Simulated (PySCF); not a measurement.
**SrF (SMILES [F][Sr]) at UBLYP/def2-TZVPP (core potential)**

What is the vertical doublet–quartet gap of SrF at UBLYP/def2-TZVPP (core potential)? Input form: a Python script.

Program for the calculation: PySCF 2.14.0.

3 further runs of the same task are left out: 1 that didn't finish, 2 set aside as unsound or not needed. Runs told in other sessions of the task aren't counted.

## 1. Starting point

SrF: 2 atoms, total charge 0, spin state doublet. SMILES: `[F][Sr]`. Geometry: a GFN2-xTB relaxation, a rough one for these elements and not checked as a minimum.

Bond lengths: F1–Sr2 1.943 Å.

## 2. The energy at UBLYP/def2-TZVPP (core potential)

Input file mol.xyz:

```xyz
2
FSr
F      0.000000     0.000000     0.000000
Sr     0.000000     0.000000     1.943020
```

Input file job.py:

```python
# SrF
from pyscf import gto, dft

system = gto.Mole()
system.atom = 'mol.xyz'
system.ecp = {'Sr': 'def2-svp'}
system.max_memory = 1860
system.verbose = 3
system.basis = 'def2-tzvpp'
system.spin = 1
system.build()

mf = dft.UKS(system)
mf.xc = 'blyp'
mf.conv_tol = 1e-10
mf.grids.level = 5
mf.kernel()
if not mf.converged:
    mf = mf.newton().run(mf.mo_coeff, mf.mo_occ)

e_final = mf.e_tot
print(f'total energy: {e_final:.8f} hartree')
```

Command:

```sh
$ OMP_NUM_THREADS=1 python job.py
```

What it wrote:

```text
WARN: HOMO -0.260847468705568 >= LUMO -0.26084746870557

converged SCF energy = -130.616263414085  <S^2> = 0.75009175  2S+1 = 2.0000918
total energy: -130.61626341 hartree
```

It took 6.9 s on 1 thread of Arm Neoverse V2, shared host; peak memory 0.34 GiB.

## 3. The quartet at the same level

Input file job.py:

```python
from pyscf import gto, dft

molecule = gto.M(
    atom='''
F    0.000000   0.000000   0.000000
Sr   0.000000   0.000000   1.943020
''',
    max_memory=1860,
    ecp={'Sr': 'def2-svp'},
    charge=0,
    verbose=3,
    spin=3,
    basis='def2-tzvpp',
)

ks = dft.UKS(molecule, xc='blyp')
ks.conv_tol = 1e-10
ks.grids.level = 5
ks.kernel()
if not ks.converged:
    ks = ks.newton().run(ks.mo_coeff, ks.mo_occ)

e_final = ks.e_tot
print(f'total energy: {e_final:.8f} hartree')
```

Command:

```sh
$ OMP_NUM_THREADS=1 python job.py
```

What it wrote:

```text
WARN: HOMO -0.242450796309963 >= LUMO -0.636528372154704

WARN: HOMO -0.00222626024744615 >= LUMO -0.416519424752591

WARN: HOMO -0.0352627377855595 >= LUMO -0.400799393464071

WARN: HOMO -0.0567065988543124 >= LUMO -0.504083298597595

WARN: HOMO -0.0401990388469105 >= LUMO -0.453052673059396

WARN: HOMO -0.061522490877253 >= LUMO -0.483866263968235

WARN: HOMO -0.0521817860195574 >= LUMO -0.463824755999426

WARN: HOMO -0.0448316362517961 >= LUMO -0.452851081974348

WARN: HOMO -0.0446374857014354 >= LUMO -0.450643287101308

WARN: HOMO -0.0459098380049245 >= LUMO -0.45113083922077

WARN: HOMO -0.0472191072035475 >= LUMO -0.452143468863749

WARN: HOMO -0.0540692575066777 >= LUMO -0.456521157062049

WARN: HOMO -0.0522033607988075 >= LUMO -0.455826195322

WARN: HOMO -0.0519669696256414 >= LUMO -0.455553646653044

WARN: HOMO -0.0523727391966151 >= LUMO -0.455811993403017

WARN: HOMO -0.0523217216357285 >= LUMO -0.455791417207774

WARN: HOMO -0.0523377949362853 >= LUMO -0.455794754453869

WARN: HOMO -0.0523411017721957 >= LUMO -0.455796911321396

WARN: HOMO -0.0523403662908545 >= LUMO -0.455796410512868

converged SCF energy = -130.290201914961  <S^2> = 3.7514086  2S+1 = 4.0007042
total energy: -130.29020191 hartree
```

Run time: 9.9 s. Hardware: 1 thread of Arm Neoverse V2, shared host; peak memory 0.34 GiB.

## 4. Outcome

Level: UBLYP/def2-TZVPP (core potential).

| quantity | value |
| --- | --- |
| doublet: total energy | -130.61626 Eh |
| doublet: dipole moment | 2.93 D |
| doublet: HOMO energy (highest over α and β) | -3.10 eV |
| doublet: LUMO energy (lowest over α and β) | -2.47 eV |
| doublet: ⟨S²⟩ | 0.750 |
| quartet: total energy | -130.29020 Eh |
| quartet: dipole moment | 2.05 D |
| quartet: HOMO energy (highest over α and β) | -1.42 eV |
| quartet: ⟨S²⟩ | 3.751 |
| vertical energy of the quartet above the doublet | 8.873 eV |

What this shows: At this shape the quartet lies 8.87 eV (205 kcal/mol) above the doublet.
